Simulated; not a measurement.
# Cd: a trial structure relaxed, part 3 of 3

Aim: relax Cd from this start, C type (P6_3mc, No. 186), and see where it ends.

DFT PBE, scalar-relativistic, plane waves, PAW. Earlier steps stand in the parts before.

**5. Relaxing again on a mesh for the new cell**


input.yaml

```yaml
crystal:
  lattice:
    - [3.2715105243, 0.0, 0.0]
    - [-1.6357552621, 2.8332112228, 0.0]
    - [0.0, 0.0, 9.8483643266]
  atoms:
    - { symbol: Cd, position: [0.0, 0.0, 0.5] }
    - { symbol: Cd, position: [0.0, 0.0, 0.0] }
    - { symbol: Cd, position: [0.3333333333, 0.6666666667, 0.75] }
    - { symbol: Cd, position: [0.6666666667, 0.3333333333, 0.25] }
basis:
  ecutwfc: 420
kpoints:
  mp_grid: { grid: [18, 18, 6] }
hamiltonian:
  xc: pbe
scf:
  occupations: { method: gaussian, width: 0.1 }
output:
  forces: true
  stress: true
  eigenvalues: true
relax:
  adjacent_minimum: "off"
  f_tol: 0.01
  max_steps: 80
  cell: { stress_tol: 0.05 }
```

Output:

```text
Warning: RAYON_NUM_THREADS=1 ignored (pool sized by the plan → 1); use --threads N
Engine: dft, x86_64-unknown-linux-gnu
Pseudopotentials: kind: paw
Pseudopotential: Cd, paw, valence charge 20, recommended cutoff 420 eV (normal), Cd.paw
Functional definition: PBE
  parameter kappa = 0.804
  parameter beta = 0.06672455060314922
  exchange = pbe_x(kappa = kappa, mu = beta*pi^2/3)
  correlation = pbe_c(beta = beta)
Crystal: 4 atoms, lattice volume = 91.283 Å³
Basis set: ecut = 420 eV, 1821 PW (Γ), exchange–correlation on 48×48×144 points (8 copies of the dense FFT grid, shifted against one another)
Bands: 48, of which v1, the nominal top of the filled ones, is band 40 counted from 1 (39 counted from 0)
Symmetry: 24 space group operations
Space group: P63/mmc (ITA 194), of the structure as read, at distance tolerance 4.5e-5 Å
k-points: 148 of 1944
Non-local potential: Cd, projectors of the file, l = 0: 3, l = 1: 2, l = 2: 2, l = 3: 1
PAW form: soft (Blöchl's): semilocal exchange-correlation on the pseudo side does not see the compensation charge
PAW one-centre angular grid: Cd, 590 points (default); XC on 64 Gauss nodes
Initial density: superposition of atomic densities (neutral atoms: chi_scale 0, normalization atom), corrected by the library's trained network
Initial wavefunctions: pseudopotential atomic-orbital guess
Functional: x = pbe(κ = 0.804, μ = 0.2195149727645171), c = pbe(β = 0.06672455060314922)
SCF iter   1: F=—  HF=-33017.747931 eV  |F-HF|=—  |Δ(HF+E_count)|=         —  Δρ=8.36e-4  dr2=1.15e-3  ethr=1.77e-3  ⟨swp⟩=6.4  Hψ=24466  notcnv=0  defer=63
preconditioner: auto → Kerker (q_TF=auto, 2.669 Å⁻¹)  [metal: Δε(μ)=0.017 eV  Ē_g=12.650 eV  σ=0.100 eV  W_gap=0.09  n_scr=38 (ndim 8)  ℏωp=26.9 eV  f_vac=0.000  D(μ)=1.48/eV (n_scr^D=4)]
SCF iter   2: F=—  HF=-33017.748759 eV  |F-HF|=—  |Δ(HF+E_count)|=   8.28e-4  Δρ=5.15e-4  dr2=5.27e-4  ethr=1.44e-6  ⟨swp⟩=2.2  Hψ=11644  notcnv=0  defer=75
SCF iter   3: F=—  HF=-33017.748799 eV  |F-HF|=—  |Δ(HF+E_count)|=   3.97e-5  Δρ=1.50e-4  dr2=6.70e-5  ethr=6.58e-7  ⟨swp⟩=2.0  Hψ=7367  notcnv=0  defer=75
SCF iter   4: F=—  HF=-33017.748836 eV  |F-HF|=—  |Δ(HF+E_count)|=   3.78e-5  Δρ=5.60e-5  dr2=3.63e-6  ethr=8.38e-8  ⟨swp⟩=2.0  Hψ=7439  notcnv=0  defer=75
SCF iter   5: F=—  HF=-33017.748837 eV  |F-HF|=—  |Δ(HF+E_count)|=   2.54e-7  Δρ=2.66e-5  dr2=6.31e-7  ethr=4.53e-9  ⟨swp⟩=2.0  Hψ=11792  notcnv=0  defer=75
SCF iter   6: F=-33017.748837 eV  HF=-33017.748836 eV  |F-HF|=7.00e-9  |Δ(HF+E_count)|=   1.42e-8  Δρ=6.31e-6  dr2=2.73e-8  ethr=1.25e-10  ⟨swp⟩=6.2  Hψ=31126  notcnv=0
SCF 1 converged in 6 iterations: F = -33017.748837 eV  dr2 = 2.73e-8
relax step   1: F+E_penalty+E_count = -33017.74883651 eV  Δ(F+E_penalty+E_count) = +0.000e0 eV  max|allowed force component| = 8.095e-17 eV/Å  Δτ_max = 0.0000 Å  P = +0.083 GPa  Ω = 91.283 Å³  (6 SCF iters, dr2 threshold 1.00e-7 eV, accepted)
Crystal: 4 atoms, lattice volume = 91.457 Å³
Initial density: handed on by an earlier stage of this run
Initial wavefunctions: those handed on with the density
iter 1 solved again at ethr=2.05e-8 eV; its pass at ethr=3.10e-3 eV (dr2=1.64e-5 eV) is discarded
SCF iter   1: F=—  HF=-33017.748920 eV  |F-HF|=—  |Δ(HF+E_count)|=         —  Δρ=1.12e-4  dr2=1.19e-5  ethr=2.05e-8  ⟨swp⟩=2.5  Hψ=28995  notcnv=0
preconditioner: auto → Kerker (q_TF=auto, 2.668 Å⁻¹)  [metal: Δε(μ)=0.014 eV  Ē_g=12.640 eV  σ=0.100 eV  W_gap=0.08  n_scr=38 (ndim 8)  ℏωp=26.9 eV  f_vac=0.000  D(μ)=1.50/eV (n_scr^D=4)]
SCF iter   2: F=—  HF=-33017.748946 eV  |F-HF|=—  |Δ(HF+E_count)|=   2.58e-5  Δρ=4.99e-5  dr2=2.68e-6  ethr=1.48e-8  ⟨swp⟩=2.2  Hψ=9898  notcnv=0
SCF iter   3: F=—  HF=-33017.748945 eV  |F-HF|=—  |Δ(HF+E_count)|=   4.53e-7  Δρ=2.02e-5  dr2=4.35e-7  ethr=3.35e-9  ⟨swp⟩=2.4  Hψ=9891  notcnv=0
SCF iter   4: F=-33017.748945 eV  HF=-33017.748945 eV  |F-HF|=5.62e-9  |Δ(HF+E_count)|=   2.03e-8  Δρ=6.37e-6  dr2=3.01e-8  ethr=1.23e-10  ⟨swp⟩=4.8  Hψ=24518  notcnv=0
SCF 2 converged in 4 iterations: F = -33017.748945 eV  dr2 = 3.01e-8
relax step   2: F+E_penalty+E_count = -33017.74894528 eV  Δ(F+E_penalty+E_count) = -1.088e-4 eV  max|allowed force component| = 5.551e-17 eV/Å  Δτ_max = 0.0000 Å  P = -0.005 GPa  Ω = 91.457 Å³  energy of the carried Pulay correction = -6.484e-5 eV  (4 SCF iters, dr2 threshold 9.87e-8 eV, accepted)
Crystal: 4 atoms, lattice volume = 91.573 Å³
Basis set: ecut = 420 eV, 1833 PW (Γ), exchange–correlation on 48×48×144 points (8 copies of the dense FFT grid, shifted against one another)
iter 1 solved again at ethr=4.98e-8 eV; its pass at ethr=3.10e-3 eV (dr2=3.99e-5 eV) is discarded
SCF iter   1: F=—  HF=-33017.749446 eV  |F-HF|=—  |Δ(HF+E_count)|=         —  Δρ=2.04e-4  dr2=3.45e-5  ethr=4.98e-8  ⟨swp⟩=3.0  Hψ=35360  notcnv=0
preconditioner: auto → Kerker (q_TF=auto, 2.668 Å⁻¹)  [metal: Δε(μ)=0.011 eV  Ē_g=12.639 eV  σ=0.100 eV  W_gap=0.06  n_scr=38 (ndim 8)  ℏωp=26.9 eV  f_vac=0.000  D(μ)=1.48/eV (n_scr^D=4)]
SCF iter   2: F=—  HF=-33017.749489 eV  |F-HF|=—  |Δ(HF+E_count)|=   4.35e-5  Δρ=1.30e-4  dr2=1.49e-5  ethr=4.31e-8  ⟨swp⟩=1.0  Hψ=7104  notcnv=0
SCF iter   3: F=—  HF=-33017.749513 eV  |F-HF|=—  |Δ(HF+E_count)|=   2.39e-5  Δρ=3.61e-5  dr2=1.54e-6  ethr=1.86e-8  ⟨swp⟩=1.2  Hψ=7172  notcnv=0
SCF iter   4: F=—  HF=-33017.749514 eV  |F-HF|=—  |Δ(HF+E_count)|=   1.91e-7  Δρ=1.01e-5  dr2=1.17e-7  ethr=1.92e-9  ⟨swp⟩=2.2  Hψ=10614  notcnv=0
SCF iter   5: F=-33017.749514 eV  HF=-33017.749514 eV  |F-HF|=1.27e-9  |Δ(HF+E_count)|=   2.80e-8  Δρ=2.83e-6  dr2=5.13e-9  ethr=3.15e-11  ⟨swp⟩=4.2  Hψ=23563  notcnv=0
SCF 3 converged in 5 iterations: F = -33017.749514 eV  dr2 = 5.13e-9
relax step   3: F+E_penalty+E_count = -33017.74951351 eV  Δ(F+E_penalty+E_count) = -5.682e-4 eV  max|allowed force component| = 1.087e-16 eV/Å  Δτ_max = 0.0000 Å  P = -0.098 GPa  Ω = 91.573 Å³  energy of the carried Pulay correction = -1.085e-4 eV  (5 SCF iters, dr2 threshold 2.52e-8 eV, accepted)
[... from here on, the SCF cycles and remarks between the steps are left out ...]
relax step   4: F+E_penalty+E_count = -33017.75033507 eV  Δ(F+E_penalty+E_count) = -8.216e-4 eV  max|allowed force component| = 9.252e-18 eV/Å  Δτ_max = 0.0000 Å  P = -0.151 GPa  Ω = 91.557 Å³  energy of the carried Pulay correction = -1.028e-4 eV  (4 SCF iters, dr2 threshold 7.21e-8 eV, accepted)
relax step   5: F+E_penalty+E_count = -33017.76556727 eV  Δ(F+E_penalty+E_count) = -1.523e-2 eV  max|allowed force component| = 7.864e-17 eV/Å  Δτ_max = 0.0000 Å  P = +0.226 GPa  Ω = 90.554 Å³  energy of the carried Pulay correction = +2.701e-4 eV  (6 SCF iters, dr2 threshold 1.09e-7 eV, accepted)
relax step   6: F+E_penalty+E_count = -33017.77234265 eV  Δ(F+E_penalty+E_count) = -6.775e-3 eV  max|allowed force component| = 8.095e-17 eV/Å  Δτ_max = 0.0000 Å  P = +0.643 GPa  Ω = 89.751 Å³  energy of the carried Pulay correction = +5.724e-4 eV  (5 SCF iters, dr2 threshold 4.00e-7 eV, accepted)
relax step   7: F+E_penalty+E_count = -33017.78815814 eV  Δ(F+E_penalty+E_count) = -1.582e-2 eV  max|allowed force component| = 1.110e-16 eV/Å  Δτ_max = 0.0000 Å  P = +0.361 GPa  Ω = 90.340 Å³  energy of the carried Pulay correction = +3.455e-4 eV  (5 SCF iters, dr2 threshold 4.00e-7 eV, accepted)
relax step   8: F+E_penalty+E_count = -33017.78537698 eV  Δ(F+E_penalty+E_count) = +2.781e-3 eV  max|allowed force component| = 8.327e-17 eV/Å  Δτ_max = 0.0000 Å  P = -0.523 GPa  Ω = 92.063 Å³  energy of the carried Pulay correction = -2.980e-4 eV  (5 SCF iters, dr2 threshold 4.00e-7 eV, rejected (line search))
relax step   9: F+E_penalty+E_count = -33017.78892154 eV  Δ(F+E_penalty+E_count) = -7.634e-4 eV  max|allowed force component| = 4.626e-17 eV/Å  Δτ_max = 0.0000 Å  P = +0.013 GPa  Ω = 90.995 Å³  energy of the carried Pulay correction = +9.873e-5 eV  (8 SCF iters, accepted)
relax step  10: F+E_penalty+E_count = -33017.78888978 eV  Δ(F+E_penalty+E_count) = +3.176e-5 eV  max|allowed force component| = 1.064e-16 eV/Å  Δτ_max = 0.0000 Å  P = -0.033 GPa  Ω = 91.081 Å³  energy of the carried Pulay correction = +6.627e-5 eV  (4 SCF iters, dr2 threshold 7.28e-9 eV, accepted)
relax step  11: F+E_penalty+E_count = -33017.78892955 eV  Δ(F+E_penalty+E_count) = -3.977e-5 eV  max|allowed force component| = 1.619e-16 eV/Å  Δτ_max = 0.0000 Å  P = +0.002 GPa  Ω = 91.017 Å³  energy of the carried Pulay correction = +9.066e-5 eV  (4 SCF iters, dr2 threshold 1.11e-8 eV, accepted)
relax step  12: F+E_penalty+E_count = -33017.79775361 eV  Δ(F+E_penalty+E_count) = -8.824e-3 eV  max|allowed force component| = 1.272e-16 eV/Å  Δτ_max = 0.0000 Å  P = +0.251 GPa  Ω = 91.017 Å³  stress off target by 7.51e-1 GPa  SCF on the basis re-selected at this cell (its energy is not comparable with the rows above)  (7 SCF iters)
relax step  13: F+E_penalty+E_count = -33017.80228791 eV  Δ(F+E_penalty+E_count) = -4.534e-3 eV  max|allowed force component| = 6.245e-17 eV/Å  Δτ_max = 0.0000 Å  P = +0.141 GPa  Ω = 91.476 Å³  energy of the carried Pulay correction = -1.721e-4 eV  (4 SCF iters, dr2 threshold 4.00e-7 eV, accepted)
relax step  14: F+E_penalty+E_count = -33017.80348303 eV  Δ(F+E_penalty+E_count) = -1.195e-3 eV  max|allowed force component| = 6.476e-17 eV/Å  Δτ_max = 0.0000 Å  P = +0.097 GPa  Ω = 92.024 Å³  energy of the carried Pulay correction = -3.757e-4 eV  (5 SCF iters, dr2 threshold 4.00e-7 eV, accepted)
relax step  15: F+E_penalty+E_count = -33017.80381964 eV  Δ(F+E_penalty+E_count) = -3.366e-4 eV  max|allowed force component| = 1.180e-16 eV/Å  Δτ_max = 0.0000 Å  P = -0.042 GPa  Ω = 92.114 Å³  energy of the carried Pulay correction = -4.110e-4 eV  (5 SCF iters, dr2 threshold 9.85e-8 eV, accepted)
relax step  16: F+E_penalty+E_count = -33017.80387149 eV  Δ(F+E_penalty+E_count) = -5.185e-5 eV  max|allowed force component| = 1.249e-16 eV/Å  Δτ_max = 0.0000 Å  P = -0.005 GPa  Ω = 92.072 Å³  energy of the carried Pulay correction = -3.951e-4 eV  (5 SCF iters, dr2 threshold 1.21e-8 eV, accepted)
iter 1 solved again at ethr=4.74e-9 eV; its pass at ethr=3.10e-3 eV (dr2=3.79e-6 eV) is discarded
SCF iter   1: F=—  HF=-33017.804215 eV  |F-HF|=—  |Δ(HF+E_count)|=         —  Δρ=6.09e-5  dr2=5.85e-7  ethr=4.74e-9  ⟨swp⟩=3.5  Hψ=42921  notcnv=0
preconditioner: auto → Kerker (q_TF=auto, 2.665 Å⁻¹)  [metal: Δε(μ)=0.016 eV  Ē_g=12.915 eV  σ=0.100 eV  W_gap=0.09  n_scr=38 (ndim 8)  ℏωp=26.8 eV  f_vac=0.000  D(μ)=0.84/eV (n_scr^D=4)]
SCF iter   2: F=—  HF=-33017.804207 eV  |F-HF|=—  |Δ(HF+E_count)|=   7.86e-6  Δρ=3.15e-5  dr2=1.57e-7  ethr=7.31e-10  ⟨swp⟩=2.0  Hψ=12439  notcnv=0
SCF iter   3: F=—  HF=-33017.804207 eV  |F-HF|=—  |Δ(HF+E_count)|=   2.14e-7  Δρ=4.00e-6  dr2=2.72e-9  ethr=1.96e-10  ⟨swp⟩=2.1  Hψ=10348  notcnv=0
SCF iter   4: F=—  HF=-33017.804207 eV  |F-HF|=—  |Δ(HF+E_count)|=   4.05e-9  Δρ=4.75e-7  dr2=1.01e-10  ethr=3.41e-12  ⟨swp⟩=2.1  Hψ=12138  notcnv=0
SCF iter   5: F=-33017.804207 eV  HF=-33017.804207 eV  |F-HF|=0.00e0  |Δ(HF+E_count)|=  8.73e-11  Δρ=7.07e-8  dr2=3.78e-12  ethr=1.00e-12  ⟨swp⟩=4.9  Hψ=21843  notcnv=0
SCF 17 converged in 5 iterations: F = -33017.804207 eV  dr2 = 3.78e-12
relax step  17: F+E_penalty+E_count = -33017.80420721 eV  Δ(F+E_penalty+E_count) = -3.357e-4 eV  max|allowed force component| = 8.789e-17 eV/Å  Δτ_max = 0.0000 Å  P = -0.007 GPa  Ω = 92.072 Å³  stress off target by 1.06e-2 GPa  SCF on the basis re-selected at this cell (its energy is not comparable with the rows above)  (5 SCF iters)
basis re-selected at this cell: Δ(F+E_penalty+E_count) = -3.357e-4 eV, ΔP = -0.002 GPa vs the last step (what re-selecting the basis moved, of the pressure what is left beyond the Pulay correction that the steps carried, after the strain that the cell walked since its last selection, with what the two solves' SCF thresholds leave and, on support functions, any second-order correction that the steps lacked; it is no measure of the basis error at this ecutwfc). This SCF's stress stands 1.06e-2 GPa from its target on what of the cell is left free (relax.cell.stress_tol is 5.00e-2 GPa) and its largest allowed force component is 8.79e-17 eV/Å (relax.f_tol is 1.00e-2 eV/Å): within both
SCF converged after 5 iterations
Free energy (F): -33017.804207 eV
Harris-Foulkes:  -33017.804207 eV  (|F-HF|=0.00e0)
Internal energy: -33017.800010 eV  (E = F + TS)
E sigma→0 (E₀):  -33017.802109 eV
Entropy (-TS):   -0.004197 eV (-1.049 meV/atom)
Fermi energy:    13.513526 eV
--- Per-component energies (eV) ---
  E_band       = -1662.497315
  E_kinetic    = 2018.181026
  E_local      = -12206.170883  (includes V_loc(G=0)·N_el)
  E_nonlocal   = 128.218301
  E_hartree    = 5719.286094
  E_xc         = -707.990712
  E_vxc        = -887.963303  (∫ρ·V_xc dr)
  E_paw        = -16328.256427  (= ΣΔE_a)
  E_vpaw       = -2153.334594  (= ΣTr[D̂ρ^β])
  E_aug_tail   = 0.000053  (compensation charges beyond the density's cutoff)
  E_ewald      = -11641.067462
  E_smearing   = -0.004197  (= −TS)
  E_closure    = -0.000000  (closes the sum)
  Σ components = -33017.804207   (vs F -33017.804207, Δ=0.00e0)
--- Forces (eV/Å), atoms counted from 1 ---
  atom   1  Cd     0.00000000     0.00000000     0.00000000
  atom   2  Cd     0.00000000     0.00000000     0.00000000
  atom   3  Cd     0.00000000     0.00000000     0.00000000
  atom   4  Cd    -0.00000000    -0.00000000    -0.00000000
  max |Σ_I F_I| component: 1.85e-17 eV/Å
--- Stress (GPa, compression-positive) ---
       -0.005493      -0.000000       0.000000
       -0.000000      -0.005493       0.000000
        0.000000       0.000000      -0.010635
  P = ⅓ Tr σ = -0.0072 GPa (-0.072 kbar)
--- Band table (eV; the first three rows and the last of 148) ---
  k-point 0: bands = ["-89.4800", "-89.4800", "-89.4708", "-89.4708", "-50.5366", "-50.5336", "-50.5241", "-50.5210", "-50.5047", "-50.5047", "-50.5047", "-50.5047", "-50.4964", "-50.4964", "-50.4964", "-50.4964", "3.8692", "3.9664", "3.9711", "4.0675", "4.4119", "4.4119", "4.4228", "4.4228", "4.4384", "4.4384", "4.4496", "4.4496", "4.9188", "4.9188", "5.0110", "5.0110", "5.0158", "5.0158", "5.1101", "5.1101", "5.1114", "6.4749", "6.4751", "10.2301", "10.7066", "16.7048", "16.7052", "22.9440", "27.1767", "27.2110", "27.5377", "27.7297"]
  k-point 1: bands = ["-89.4800", "-89.4800", "-89.4708", "-89.4708", "-50.5365", "-50.5339", "-50.5238", "-50.5212", "-50.5047", "-50.5047", "-50.5047", "-50.5047", "-50.4964", "-50.4964", "-50.4964", "-50.4964", "3.8726", "3.9428", "3.9947", "4.0642", "4.4127", "4.4127", "4.4223", "4.4223", "4.4389", "4.4389", "4.4487", "4.4487", "4.9221", "4.9221", "4.9889", "4.9889", "5.0381", "5.0381", "5.1067", "5.1067", "5.1494", "6.0599", "6.9632", "9.6017", "11.3983", "15.5402", "17.9068", "22.5115", "27.1931", "27.4509", "27.6601", "27.8168"]
  k-point 2: bands = ["-89.4800", "-89.4800", "-89.4708", "-89.4708", "-50.5360", "-50.5345", "-50.5232", "-50.5217", "-50.5047", "-50.5047", "-50.5047", "-50.5047", "-50.4964", "-50.4964", "-50.4964", "-50.4964", "3.8825", "3.9188", "4.0186", "4.0546", "4.4148", "4.4148", "4.4205", "4.4205", "4.4407", "4.4407", "4.4464", "4.4464", "4.9317", "4.9317", "4.9663", "4.9663", "5.0611", "5.0611", "5.0969", "5.0969", "5.2634", "5.7191", "7.5230", "8.8486", "12.3410", "14.4205", "19.1325", "21.5313", "27.2406", "27.3933", "27.8405", "28.0441"]
  k-point 147: bands = ["-89.4763", "-89.4763", "-89.4671", "-89.4671", "-50.5360", "-50.5360", "-50.5356", "-50.5356", "-50.5300", "-50.5300", "-50.5273", "-50.5273", "-50.5258", "-50.5258", "-50.5187", "-50.5187", "4.2403", "4.2403", "4.3626", "4.3626", "4.4608", "4.4608", "4.4824", "4.4824", "4.5843", "4.5843", "4.5899", "4.5899", "4.6999", "4.6999", "4.7504", "4.7504", "5.0262", "5.0262", "5.0424", "5.0424", "13.9312", "13.9312", "14.0361", "14.0361", "14.2852", "14.2852", "16.2826", "16.2826", "16.3012", "16.3012", "16.7832", "16.7832"]
--- Relaxed structure (15 steps of the walk, 14 accepted, 2 SCFs on fresh bases) ---
  F+E_penalty+E_count = -33017.80420721 eV   max|allowed force component| = 8.789e-17 eV/Å   (the final SCF, on the basis selected at the relaxed cell)
  cell:  # Å, volume = 92.0724 Å³
    - [3.01901278407247, -2.6639556635482853e-11, 0.0]
    - [-1.5095063920131644, 2.614541765370063, 0.0]
    - [0.0, 0.0, 11.664575511004744]
  atoms:
    - { symbol: Cd, position: [-1.4415305622879464e-33, -4.9729371167298656e-33, 0.5] }
    - { symbol: Cd, position: [2.4609020665529985e-34, -7.975251423258641e-33, 8.036862805896285e-37] }
    - { symbol: Cd, position: [0.33333333333333326, 0.6666666666666666, 0.75] }
    - { symbol: Cd, position: [0.6666666666666667, 0.3333333333333333, 0.25] }
```

It took 4 min on 1 thread of an x86-64 CPU, shared host; peak memory 0.79 GiB.

Relaxation path:

```
step  E - E(step 1) (eV/cell)  largest force component (eV/Å)  pressure (GPa)  volume (Å³)
   1                   0.0000                          0.0000            0.08        91.28
   2                  -0.0001                          0.0000            0.00        91.46
   3                  -0.0007                          0.0000           -0.10        91.57
   4                  -0.0015                          0.0000           -0.15        91.56
   5                  -0.0167                          0.0000            0.23        90.55
   6                  -0.0235                          0.0000            0.64        89.75
   7                  -0.0393                          0.0000            0.36        90.34
   8                  -0.0365                          0.0000           -0.52        92.06
   9                  -0.0401                          0.0000            0.01        91.00
  10                  -0.0401                          0.0000           -0.03        91.08
  11                  -0.0401                          0.0000            0.00        91.02
  12                  -0.0489                          0.0000            0.25        91.02
  13                  -0.0535                          0.0000            0.14        91.48
  14                  -0.0546                          0.0000            0.10        92.02
  15                  -0.0550                          0.0000           -0.04        92.11
  16                  -0.0550                          0.0000            0.00        92.07
  17                  -0.0554                          0.0000           -0.01        92.07
```

Step 1 is the start. Steps 12, 17 each repeat the geometry before them on a plane-wave basis chosen anew, so the energy can jump there without any move. The walk judges its steps with a correction for the finite basis (Pulay term) that this column leaves out, so accepted steps can climb here and lower ones be refused.

|  | before | after | change |
| --- | --- | --- | --- |
| a (Å) | 3.272 | 3.019 | -7.7 % |
| b (Å) | 3.272 | 3.019 | -7.7 % |
| c (Å) | 9.848 | 11.665 | +18.4 % |
| volume (Å³/atom) | 22.82 | 23.02 | +0.9 % |
| shortest distance (Å) | 3.103 | 3.019 | -2.7 % |
| space group (0.01 Å) | P6_3/mmc | P6_3/mmc | same |

The run keeps the 24 symmetry operations of the start, so it could not have lowered the symmetry.

**6. Results**

What follows sums up all 3 parts. Changes of volume or cell count from the first structure of part 1.

```
       quantity                                                                        value
           cell  a = 3.019 Å, b = 3.019 Å, c = 11.665 Å, α = 90.00°, β = 90.00°, γ = 120.00°
    space group                                                           P6_3/mmc (No. 194)
         volume                                                                23.02 Å³/atom
gap on the mesh                                                                 none (metal)
```

The structure ended in another space group than at the start: P6_3mc to P6_3/mmc.
